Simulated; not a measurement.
# SiSn3O8: the cell at several levels of theory, part 2 of 3

The system is SiSn3O8, rutile host, a generated structure that needn't be the ground state.

Plane waves. Earlier steps stand in the parts before.

**3. r2SCAN: cell and atoms**

The cell of step 2 is the starting point.

input.yaml

```yaml
crystal:
  lattice:
    - [3.3015521664, -3.3094785707, 0.0]
    - [3.3015521664, 3.3094785707, 0.0]
    - [0.0, 0.0, 6.2206273512]
  atoms:
    - { symbol: Si, position: [0.5, 0.5, 0.0] }
    - { symbol: Sn, position: [0.0, 0.0, 0.7610357139] }
    - { symbol: O, position: [0.2178759696, 0.2178759696, 0.0] }
    - { symbol: O, position: [0.7821240304, 0.7821240304, 0.0] }
    - { symbol: O, position: [0.6826630503, 0.3173369497, 0.7782354899] }
    - { symbol: O, position: [0.3173369497, 0.6826630503, 0.7782354899] }
    - { symbol: Sn, position: [0.5, 0.5, 0.5] }
    - { symbol: Sn, position: [0.0, 0.0, 0.2389642861] }
    - { symbol: O, position: [0.1918702518, 0.1918702518, 0.5] }
    - { symbol: O, position: [0.8081297482, 0.8081297482, 0.5] }
    - { symbol: O, position: [0.6826630503, 0.3173369497, 0.2217645101] }
    - { symbol: O, position: [0.3173369497, 0.6826630503, 0.2217645101] }
kpoints:
  mp_grid: { grid: [6, 6, 4] }
hamiltonian:
  xc: r2scan
scf:
  occupations: { method: fermi_dirac, width: 0.02 }
relax:
  f_tol: 0.005
  cell: {}
```

The program printed:

```text
Engine: dft, x86_64-unknown-linux-gnu
Pseudopotentials: kind: paw
Pseudopotential: Si, paw, valence charge 4, recommended cutoff 500 eV (meta_gga), Si.paw
Pseudopotential: Sn, paw, valence charge 14, recommended cutoff 500 eV (meta_gga), Sn.paw
Pseudopotential: O, paw, valence charge 6, recommended cutoff 500 eV (meta_gga), O.paw
Functional definition: r2SCAN
  parameter k0 = 0.174
  parameter k1 = 0.065
  parameter a1 = 4.9479
  exchange = r2scan_x(k0 = k0, k1 = k1, a1 = a1)
  correlation = r2scan_c
Crystal: 12 atoms, lattice volume = 135.938 Å³
Basis set: ecut = 500 eV, 3443 PW (Γ), exchange–correlation on 144×144×192 points (64 copies of the dense FFT grid, shifted against one another)
Bands: 59, of which v1, the nominal top of the filled ones, is band 47 counted from 1 (46 counted from 0)
Symmetry: 8 space group operations
Space group: Cmmm (ITA 65), of the structure as read, at distance tolerance 5.1e-5 Å
k-points: 39 of 144
Non-local potential: Si, projectors of the file, l = 0: 2, l = 1: 2, l = 2: 2
Non-local potential: Sn, projectors of the file, l = 0: 2, l = 1: 2, l = 2: 2, l = 3: 2
Non-local potential: O, projectors of the file, l = 0: 2, l = 1: 2, l = 2: 1
PAW form: soft (Blöchl's): semilocal exchange-correlation on the pseudo side does not see the compensation charge
PAW frozen core: Si, regenerated for the run's functional (the file was generated under x = pbe(κ = 0.804, μ = 0.2195149727645171), c = pbe(β = 0.06672455060314922))
PAW frozen core: Sn, regenerated for the run's functional (the file was generated under x = pbe(κ = 0.804, μ = 0.2195149727645171), c = pbe(β = 0.06672455060314922))
PAW frozen core: O, regenerated for the run's functional (the file was generated under x = pbe(κ = 0.804, μ = 0.2195149727645171), c = pbe(β = 0.06672455060314922))
PAW one-centre angular grid: Si, 302 points (default); XC on 160 Gauss nodes
PAW one-centre angular grid: Sn, 590 points (default); XC on 249 of its mesh's 2787 points in the sphere
PAW one-centre angular grid: O, 302 points (default); XC on 160 Gauss nodes
Initial density: superposition of atomic densities (neutral atoms: chi_scale 0, normalization atom), corrected by the library's trained network
Initial wavefunctions: pseudopotential atomic-orbital guess
Functional: x = r2scan, c = r2scan; τ floored in thin density (d = 2e-4 eV/Å³)
SCF iter   1: F=—  HF=-23306.977805 eV  |F-HF|=—  |Δ(HF+E_count)|=         —  Δρ=1.05e-2  dr2=1.24e-1  dr2_τ=5.68e-1  ethr=1.77e-3  ⟨swp⟩=6.8  Hψ=9772  notcnv=0  defer=14
preconditioner: auto → Resta (q_TF=auto, 2.566 Å⁻¹)  ε∞=3.3  [insulator: Δε(μ)=1.727 eV  Ē_g=20.262 eV  σ=0.020 eV  W_gap=1.00  n_scr=36 (ndim 8)  ℏωp=30.9 eV  f_vac=0.012  D(μ)=0.00/eV (n_scr^D=0)  ε∞_Penn≈3.3]
SCF iter   2: F=—  HF=-23307.244346 eV  |F-HF|=—  |Δ(HF+E_count)|=   2.67e-1  Δρ=6.38e-3  dr2=3.45e-2  dr2_τ=2.02e-3  ethr=1.32e-4  ⟨swp⟩=3.1  Hψ=4328  notcnv=0  defer=197
SCF iter   3: F=—  HF=-23307.241543 eV  |F-HF|=—  |Δ(HF+E_count)|=   2.80e-3  Δρ=8.62e-4  dr2=9.03e-4  dr2_τ=2.19e-4  ethr=3.67e-5  ⟨swp⟩=2.1  Hψ=3309  notcnv=0  defer=80
automatic band count: iteration 3 solves 56 bands in place of 59: the levels show a gap, and the empty bands left out lie too high to hold charge; the band table lists the bands solved (type scf.n_extra_bands for more)
SCF iter   4: F=—  HF=-23307.241830 eV  |F-HF|=—  |Δ(HF+E_count)|=   2.88e-4  Δρ=4.45e-4  dr2=2.02e-4  dr2_τ=3.26e-5  ethr=9.60e-7  ⟨swp⟩=2.1  Hψ=3545  notcnv=0  defer=80
SCF iter   5: F=—  HF=-23307.241352 eV  |F-HF|=—  |Δ(HF+E_count)|=   4.78e-4  Δρ=1.40e-4  dr2=2.21e-5  dr2_τ=2.62e-6  ethr=2.15e-7  ⟨swp⟩=2.0  Hψ=3282  notcnv=0  defer=80
SCF iter   6: F=—  HF=-23307.241823 eV  |F-HF|=—  |Δ(HF+E_count)|=   4.71e-4  Δρ=3.96e-5  dr2=2.19e-6  dr2_τ=1.79e-7  ethr=2.35e-8  ⟨swp⟩=2.0  Hψ=2972  notcnv=0  defer=80
SCF iter   7: F=—  HF=-23307.241823 eV  |F-HF|=—  |Δ(HF+E_count)|=   4.22e-8  Δρ=1.90e-5  dr2=4.00e-7  dr2_τ=6.09e-8  ethr=2.33e-9  ⟨swp⟩=2.0  Hψ=3277  notcnv=0  defer=80
SCF iter   8: F=-23307.241823 eV  HF=-23307.241823 eV  |F-HF|=1.57e-8  |Δ(HF+E_count)|=   4.63e-8  Δρ=4.76e-6  dr2=3.39e-8  dr2_τ=2.10e-9  ethr=1.06e-10  ⟨swp⟩=5.0  Hψ=8016  notcnv=0
SCF 1 converged in 8 iterations: F = -23307.241823 eV  dr2 = 3.39e-8
relax step   1: F+E_penalty+E_count = -23307.24182320 eV  Δ(F+E_penalty+E_count) = +0.000e0 eV  max|allowed force component| = 1.673e-1 eV/Å  Δτ_max = 0.0000 Å  P = -8.025 GPa  Ω = 135.938 Å³  (8 SCF iters, dr2 threshold 1.00e-7 eV, accepted)
Crystal: 12 atoms, lattice volume = 131.398 Å³
Basis set: ecut = 500 eV, 3355 PW (Γ), exchange–correlation on 144×144×192 points (64 copies of the dense FFT grid, shifted against one another)
Initial density: handed on by an earlier stage of this run
Initial wavefunctions: those handed on with the density
iter 1 solved again at ethr=4.56e-5 eV; its pass at ethr=3.10e-3 eV (dr2=4.28e-2 eV) is discarded
SCF iter   1: F=—  HF=-23307.319938 eV  |F-HF|=—  |Δ(HF+E_count)|=         —  Δρ=6.00e-3  dr2=4.06e-2  dr2_τ=1.05e-1  ethr=4.56e-5  ⟨swp⟩=2.5  Hψ=11089  notcnv=0
automatic band count: iteration 1 solves 54 bands in place of 59: the levels show a gap, and the empty bands left out lie too high to hold charge; the band table lists the bands solved (type scf.n_extra_bands for more)
preconditioner: auto → Resta (q_TF=auto, 2.580 Å⁻¹)  ε∞=3.7  [insulator: Δε(μ)=2.104 eV  Ē_g=18.954 eV  σ=0.020 eV  W_gap=1.00  n_scr=36 (ndim 8)  ℏωp=31.4 eV  f_vac=0.004  D(μ)=0.00/eV (n_scr^D=0)  ε∞_Penn≈3.7]
SCF iter   2: F=—  HF=-23307.367002 eV  |F-HF|=—  |Δ(HF+E_count)|=   4.71e-2  Δρ=2.51e-3  dr2=7.17e-3  dr2_τ=4.69e-4  ethr=4.31e-5  ⟨swp⟩=3.6  Hψ=3905  notcnv=0
SCF iter   3: F=—  HF=-23307.366663 eV  |F-HF|=—  |Δ(HF+E_count)|=   3.38e-4  Δρ=8.00e-4  dr2=5.75e-4  dr2_τ=5.38e-5  ethr=7.63e-6  ⟨swp⟩=3.0  Hψ=4212  notcnv=0
SCF iter   4: F=—  HF=-23307.366702 eV  |F-HF|=—  |Δ(HF+E_count)|=   3.89e-5  Δρ=4.08e-4  dr2=1.98e-4  dr2_τ=2.52e-5  ethr=6.12e-7  ⟨swp⟩=2.0  Hψ=3264  notcnv=0
SCF iter   5: F=—  HF=-23307.366660 eV  |F-HF|=—  |Δ(HF+E_count)|=   4.18e-5  Δρ=9.53e-5  dr2=1.13e-5  dr2_τ=1.37e-6  ethr=2.11e-7  ⟨swp⟩=2.0  Hψ=3246  notcnv=0
SCF iter   6: F=—  HF=-23307.366661 eV  |F-HF|=—  |Δ(HF+E_count)|=   4.21e-7  Δρ=4.48e-5  dr2=2.04e-6  dr2_τ=2.01e-7  ethr=1.20e-8  ⟨swp⟩=2.0  Hψ=3291  notcnv=0
SCF iter   7: F=-23307.366660 eV  HF=-23307.366660 eV  |F-HF|=2.95e-8  |Δ(HF+E_count)|=   1.93e-7  Δρ=1.19e-5  dr2=1.35e-7  dr2_τ=5.98e-9  ethr=1.28e-9  ⟨swp⟩=5.0  Hψ=7257  notcnv=0
SCF 2 converged in 7 iterations: F = -23307.366660 eV  dr2 = 1.35e-7
relax step   2: F+E_penalty+E_count = -23307.36666047 eV  Δ(F+E_penalty+E_count) = -1.248e-1 eV  max|allowed force component| = 3.080e-1 eV/Å  Δτ_max = 0.0121 Å  P = -0.650 GPa  Ω = 131.398 Å³  energy of the carried Pulay correction = +2.276e-3 eV  (7 SCF iters, dr2 threshold 1.20e-6 eV, accepted)
Crystal: 12 atoms, lattice volume = 131.015 Å³
iter 1 solved again at ethr=1.42e-6 eV; its pass at ethr=3.10e-3 eV (dr2=1.33e-3 eV) is discarded
SCF iter   1: F=—  HF=-23307.372207 eV  |F-HF|=—  |Δ(HF+E_count)|=         —  Δρ=1.20e-3  dr2=1.48e-3  dr2_τ=1.00e-2  ethr=1.42e-6  ⟨swp⟩=2.7  Hψ=10377  notcnv=0
automatic band count: iteration 1 solves 54 bands in place of 59: the levels show a gap, and the empty bands left out lie too high to hold charge; the band table lists the bands solved (type scf.n_extra_bands for more)
preconditioner: auto → Resta (q_TF=auto, 2.581 Å⁻¹)  ε∞=3.8  [insulator: Δε(μ)=2.125 eV  Ē_g=18.934 eV  σ=0.020 eV  W_gap=1.00  n_scr=36 (ndim 8)  ℏωp=31.5 eV  f_vac=0.007  D(μ)=0.00/eV (n_scr^D=0)  ε∞_Penn≈3.8]
SCF iter   2: F=—  HF=-23307.372917 eV  |F-HF|=—  |Δ(HF+E_count)|=   7.10e-4  Δρ=5.79e-4  dr2=2.98e-4  dr2_τ=1.87e-5  ethr=1.42e-6  ⟨swp⟩=2.0  Hψ=3557  notcnv=0
SCF iter   3: F=—  HF=-23307.373122 eV  |F-HF|=—  |Δ(HF+E_count)|=   2.05e-4  Δρ=1.56e-4  dr2=1.99e-5  dr2_τ=4.72e-6  ethr=3.17e-7  ⟨swp⟩=2.0  Hψ=3038  notcnv=0
SCF iter   4: F=—  HF=-23307.373123 eV  |F-HF|=—  |Δ(HF+E_count)|=   8.02e-7  Δρ=5.27e-5  dr2=2.56e-6  dr2_τ=3.78e-7  ethr=2.11e-8  ⟨swp⟩=2.0  Hψ=3176  notcnv=0
SCF iter   5: F=-23307.373123 eV  HF=-23307.373123 eV  |F-HF|=2.25e-8  |Δ(HF+E_count)|=   3.55e-7  Δρ=1.67e-5  dr2=3.18e-7  dr2_τ=3.75e-8  ethr=1.28e-9  ⟨swp⟩=5.0  Hψ=7480  notcnv=0
SCF 3 converged in 5 iterations: F = -23307.373123 eV  dr2 = 3.18e-7
relax step   3: F+E_penalty+E_count = -23307.37312301 eV  Δ(F+E_penalty+E_count) = -6.463e-3 eV  max|allowed force component| = 1.184e-1 eV/Å  Δτ_max = 0.0075 Å  P = -0.081 GPa  Ω = 131.015 Å³  energy of the carried Pulay correction = +2.471e-3 eV  (5 SCF iters, dr2 threshold 1.20e-6 eV, accepted)
[... 9 lines left out ...]
relax step   4: F+E_penalty+E_count = -23307.37402591 eV  Δ(F+E_penalty+E_count) = -9.029e-4 eV  max|allowed force component| = 1.611e-2 eV/Å  Δτ_max = 0.0043 Å  P = +0.042 GPa  Ω = 130.898 Å³  energy of the carried Pulay correction = +2.531e-3 eV  (4 SCF iters, dr2 threshold 8.75e-7 eV, accepted)
[... 9 lines left out ...]
relax step   5: F+E_penalty+E_count = -23307.37412732 eV  Δ(F+E_penalty+E_count) = -1.014e-4 eV  max|allowed force component| = 1.940e-2 eV/Å  Δτ_max = 0.0011 Å  P = +0.047 GPa  Ω = 130.869 Å³  energy of the carried Pulay correction = +2.546e-3 eV  (5 SCF iters, dr2 threshold 1.05e-7 eV, accepted)
[... 10 lines left out ...]
relax step   6: F+E_penalty+E_count = -23307.37414732 eV  Δ(F+E_penalty+E_count) = -1.999e-5 eV  max|allowed force component| = 4.447e-3 eV/Å  Δτ_max = 0.0007 Å  P = +0.001 GPa  Ω = 130.887 Å³  energy of the carried Pulay correction = +2.537e-3 eV  (5 SCF iters, dr2 threshold 2.35e-8 eV, accepted)
Basis set: ecut = 500 eV, 3355 PW (Γ), exchange–correlation on 144×144×180 points (64 copies of the dense FFT grid, shifted against one another)
Initial wavefunctions: pseudopotential atomic-orbital guess (no wavefunctions were taken with the density)
iter 1 solved again at ethr=1.81e-7 eV; its pass at ethr=3.10e-3 eV (dr2=1.70e-4 eV) is discarded
SCF iter   1: F=—  HF=-23307.370923 eV  |F-HF|=—  |Δ(HF+E_count)|=         —  Δρ=1.16e-4  dr2=1.65e-6  dr2_τ=6.75e-6  ethr=1.81e-7  ⟨swp⟩=3.7  Hψ=16828  notcnv=0
preconditioner: auto → Resta (q_TF=auto, 2.582 Å⁻¹)  ε∞=3.3  [insulator: Δε(μ)=2.109 eV  Ē_g=20.622 eV  σ=0.020 eV  W_gap=1.00  n_scr=36 (ndim 8)  ℏωp=31.5 eV  f_vac=0.007  D(μ)=0.00/eV (n_scr^D=0)  ε∞_Penn≈3.3]
SCF iter   2: F=—  HF=-23307.371369 eV  |F-HF|=—  |Δ(HF+E_count)|=   4.46e-4  Δρ=6.03e-5  dr2=4.53e-7  dr2_τ=5.44e-7  ethr=1.76e-9  ⟨swp⟩=2.0  Hψ=3672  notcnv=0
SCF iter   3: F=—  HF=-23307.371370 eV  |F-HF|=—  |Δ(HF+E_count)|=   9.69e-7  Δρ=5.76e-6  dr2=2.18e-8  dr2_τ=6.02e-9  ethr=4.82e-10  ⟨swp⟩=2.0  Hψ=3535  notcnv=0
SCF iter   4: F=—  HF=-23307.371370 eV  |F-HF|=—  |Δ(HF+E_count)|=   2.30e-9  Δρ=8.62e-7  dr2=4.65e-10  dr2_τ=1.33e-10  ethr=2.32e-11  ⟨swp⟩=2.0  Hψ=3400  notcnv=0
SCF iter   5: F=-23307.371370 eV  HF=-23307.371370 eV  |F-HF|=2.18e-11  |Δ(HF+E_count)|=  9.09e-11  Δρ=3.30e-7  dr2=1.12e-10  dr2_τ=1.50e-11  ethr=1.00e-12  ⟨swp⟩=6.9  Hψ=9230  notcnv=0
SCF 7 converged in 5 iterations: F = -23307.371370 eV  dr2 = 1.12e-10
relax step   7: F+E_penalty+E_count = -23307.37137040 eV  Δ(F+E_penalty+E_count) = +2.777e-3 eV  max|allowed force component| = 4.407e-3 eV/Å  Δτ_max = 0.0000 Å  P = +0.020 GPa  Ω = 130.887 Å³  stress off target by 3.20e-2 GPa  SCF on the basis re-selected at this cell (its energy is not comparable with the rows above)  (5 SCF iters)
basis re-selected at this cell: Δ(F+E_penalty+E_count) = +2.777e-3 eV, ΔP = +0.019 GPa vs the last step (what re-selecting the basis moved, of the pressure what is left beyond the Pulay correction that the steps carried, after the strain that the cell walked since its last selection, with what the two solves' SCF thresholds leave and, on support functions, any second-order correction that the steps lacked; it is no measure of the basis error at this ecutwfc). The dense FFT grid was sized anew with the basis: this SCF ran on 36×36×45 points, the steps before it on 36×36×48, so part of this shift can come from that change (see relax.cell in the input reference). This SCF's stress stands 3.20e-2 GPa from its target on what of the cell is left free (relax.cell.stress_tol is 5.00e-2 GPa) and its largest allowed force component is 4.41e-3 eV/Å (relax.f_tol is 5.00e-3 eV/Å): within both
SCF converged after 5 iterations
Free energy (F): -23307.371370 eV
Harris-Foulkes:  -23307.371370 eV  (|F-HF|=2.18e-11)
Internal energy: -23307.371370 eV  (E = F + TS)
E sigma→0 (E₀):  -23307.371370 eV
Fermi energy:    10.559759 eV
--- Per-component energies (eV) ---
  E_band       = -207.607467
  E_kinetic    = 2036.858858
  E_local      = -4908.689547  (includes V_loc(G=0)·N_el)
  E_nonlocal   = 312.391396
  E_hartree    = 2466.096581
  E_xc         = -1755.285472
  E_vxc        = -1200.289295  (∫ρ·V_xc dr)
  E_paw        = -14320.588836  (= ΣΔE_a)
  E_vpaw       = -1454.965376  (= ΣTr[D̂ρ^β])
  E_aug_tail   = 0.008094  (compensation charges beyond the density's cutoff)
  E_vtau       = 74.884886  (kinetic-family band-sum trace: ∫τ·v_τ [+ j·A + Jᵃ·Aᵃ] dr)
  E_ewald      = -7140.036444
  E_core_change = 1.873999  (= ΣΔE_core)
  E_smearing   = -0.000000  (= −TS)
  E_closure    = -0.000000  (closes the sum)
  Σ components = -23307.371370   (vs F -23307.371370, Δ=0.00e0)
--- Forces (eV/Å), atoms counted from 1 ---
  atom   1  Si    -0.00000000    -0.00000000     0.00000000
  atom   2  Sn    -0.00000000    -0.00000000     0.00440709
  atom   3  O      0.00305034    -0.00000000     0.00000000
  atom   4  O     -0.00305034     0.00000000     0.00000000
  atom   5  O      0.00000000    -0.00022050    -0.00251659
  atom   6  O      0.00000000     0.00022050    -0.00251659
  atom   7  Sn    -0.00000000    -0.00000000     0.00000000
  atom   8  Sn     0.00000000     0.00000000    -0.00440709
  atom   9  O     -0.00213237     0.00000000     0.00000000
  atom  10  O      0.00213237    -0.00000000     0.00000000
  atom  11  O      0.00000000    -0.00022050     0.00251659
  atom  12  O     -0.00000000     0.00022050     0.00251659
  max |Σ_I F_I| component: 6.67e-18 eV/Å
--- Stress (GPa, compression-positive) ---
        0.032026       0.000000       0.000000
        0.000000       0.020807      -0.000000
        0.000000      -0.000000       0.006953
  P = ⅓ Tr σ = 0.0199 GPa (0.199 kbar)
--- Band table (eV; the first three rows and the last of 39) ---
  k-point 0: bands = ["-12.7400", "-12.5975", "-11.9534", "-11.9067", "-11.8335", "-11.7463", "-11.4885", "-11.4824", "-11.4479", "-11.4041", "-11.3245", "-11.2683", "-11.2573", "-11.2474", "-11.2265", "-11.0306", "-9.3588", "-9.2910", "-9.1574", "-8.9259", "-7.8841", "-7.4479", "-7.3999", "0.4218", "1.5026", "1.9417", "4.2457", "4.2765", "4.5988", "4.9256", "5.0805", "5.2231", "5.4112", "5.4944", "6.0956", "6.2785", "6.7464", "7.0198", "7.3236", "7.4567", "7.5349", "7.6566", "7.9487", "8.2630", "8.5933", "8.7986", "9.5050", "11.6143", "15.2273", "15.8731", "16.2091", "17.1436", "18.6904", "19.1157", "20.4235", "21.0493", "21.1329", "21.4424", "21.7149"]
  k-point 1: bands = ["-12.6909", "-12.4801", "-11.9727", "-11.9641", "-11.7412", "-11.7190", "-11.6971", "-11.4667", "-11.4475", "-11.3857", "-11.3362", "-11.2850", "-11.2766", "-11.2671", "-11.2491", "-11.0017", "-10.0709", "-8.9538", "-8.7936", "-8.4517", "-8.0250", "-7.6781", "-7.4946", "0.2934", "1.2275", "2.8592", "4.3472", "4.3811", "4.5182", "5.0229", "5.0732", "5.6006", "5.6349", "5.6759", "5.7998", "5.9783", "6.2048", "6.5984", "6.8995", "7.0934", "7.3525", "7.7502", "8.0929", "8.2154", "8.6797", "8.8075", "9.3914", "12.5080", "15.1181", "16.2470", "16.4308", "17.8145", "18.7446", "19.1917", "19.7022", "20.4596", "20.8699", "21.5811", "21.8743"]
  k-point 2: bands = ["-12.6335", "-12.1639", "-12.1408", "-12.0504", "-11.9746", "-11.6720", "-11.5413", "-11.4470", "-11.4221", "-11.4071", "-11.3560", "-11.3391", "-11.3071", "-11.2655", "-11.2511", "-10.9599", "-10.4925", "-8.5737", "-8.3794", "-8.2535", "-8.1676", "-7.9562", "-7.7219", "0.1699", "1.1970", "4.0980", "4.1463", "4.4794", "4.4926", "4.9446", "5.2791", "5.4622", "5.5280", "5.7857", "5.9950", "6.0677", "6.2350", "6.2907", "6.3294", "6.4282", "6.5147", "7.8430", "8.3626", "8.4487", "8.6629", "8.8097", "9.2214", "13.8134", "14.3114", "16.5108", "17.1060", "18.5264", "19.2616", "19.4205", "19.4400", "19.4751", "19.8461", "21.2581", "22.1017"]
  k-point 38: bands = ["-12.4928", "-12.2418", "-12.1855", "-12.1628", "-12.1571", "-11.9902", "-11.5116", "-11.4330", "-11.4299", "-11.3693", "-11.3602", "-11.3419", "-11.3092", "-11.2552", "-11.2486", "-9.5560", "-9.2628", "-9.0065", "-8.8413", "-8.6937", "-8.4886", "-8.3741", "-8.2935", "1.6564", "1.6913", "2.0956", "2.5412", "4.5435", "4.8072", "4.8316", "4.9293", "5.1893", "5.6678", "5.7659", "5.9864", "6.0255", "6.4958", "6.6714", "7.1294", "7.6200", "7.7940", "7.8392", "8.3103", "8.5388", "8.5910", "8.7211", "8.7331", "14.6710", "15.1366", "15.1415", "17.3057", "18.0849", "18.3238", "19.5634", "19.9267", "20.5555", "20.8046", "21.0518", "21.1355"]
--- Relaxed structure (6 steps of the walk, 6 accepted, 1 SCFs on fresh bases) ---
  F+E_penalty+E_count = -23307.37137040 eV   max|allowed force component| = 4.407e-3 eV/Å   (the final SCF, on the basis selected at the relaxed cell)
  cell:  # Å, volume = 130.8873 Å³
    - [3.257129637865856, -3.264645098860775, 0.0]
    - [3.257129637865856, 3.264645098860775, 0.0]
    - [0.0, 0.0, 6.154552406722056]
  atoms:
    - { symbol: Si, position: [0.5, 0.5, 2.323886024724617e-20] }
    - { symbol: Sn, position: [1.3108636061769692e-23, 1.0933279788141285e-20, 0.7609588626973235] }
    - { symbol: O, position: [0.21851386886448074, 0.21851386886448074, 2.323886024724617e-20] }
    - { symbol: O, position: [0.7814861311355191, 0.7814861311355191, 2.323886024724617e-20] }
    - { symbol: O, position: [0.6836606115612361, 0.31633938843876386, 0.7776603983345125] }
    - { symbol: O, position: [0.31633938843876386, 0.6836606115612361, 0.7776603983345125] }
    - { symbol: Sn, position: [0.5, 0.5, 0.5] }
    - { symbol: Sn, position: [1.3108636061769692e-23, 1.0933279788141285e-20, 0.2390411373026765] }
    - { symbol: O, position: [0.19232489983328976, 0.19232489983328976, 0.5] }
    - { symbol: O, position: [0.8076751001667103, 0.8076751001667103, 0.5] }
    - { symbol: O, position: [0.6836606115612361, 0.31633938843876386, 0.22233960166548772] }
    - { symbol: O, position: [0.31633938843876386, 0.6836606115612361, 0.22233960166548772] }
```

It took 19 s on 1 × NVIDIA H100 80GB HBM3 with 2 threads of AMD EPYC 7R13 (Zen 3), shared host; peak host memory 1.2 GiB.

Step by step:

| step | energy change (meV/atom) | largest force (eV/Å) | pressure (GPa) | volume (Å³/atom) |
| --- | --- | --- | --- | --- |
| 1 | 0.0 | 0.1673 | -8.02 | 11.328 |
| 2 | -10.4 | 0.3080 | -0.65 | 10.950 |
| 3 | -10.9 | 0.1184 | -0.08 | 10.918 |
| 4 | -11.0 | 0.0161 | 0.04 | 10.908 |
| 5 | -11.0 | 0.0194 | 0.05 | 10.906 |
| 6 | -11.0 | 0.0044 | 0.00 | 10.907 |
| 7 | -10.8 | 0.0044 | 0.02 | 10.907 |

Step 7 solves the same cell on a plane-wave basis chosen anew, so the energy can jump there without a move.

The table lists every geometry solved, with passes on a fresh basis, whose energies don't compare exactly with the rows above.

|  | before | after | change |
| --- | --- | --- | --- |
| a (Å) | 6.603 | 6.514 | -1.35 % |
| b (Å) | 6.619 | 6.529 | -1.35 % |
| c (Å) | 6.221 | 6.155 | -1.06 % |
| volume (Å³/atom) | 11.328 | 10.907 | -3.72 % |
| shortest distance (Å) | 1.834 | 1.819 | -0.81 % |
| space group | Cmmm | Cmmm | same |

(Part 2 of 3 ends here.)
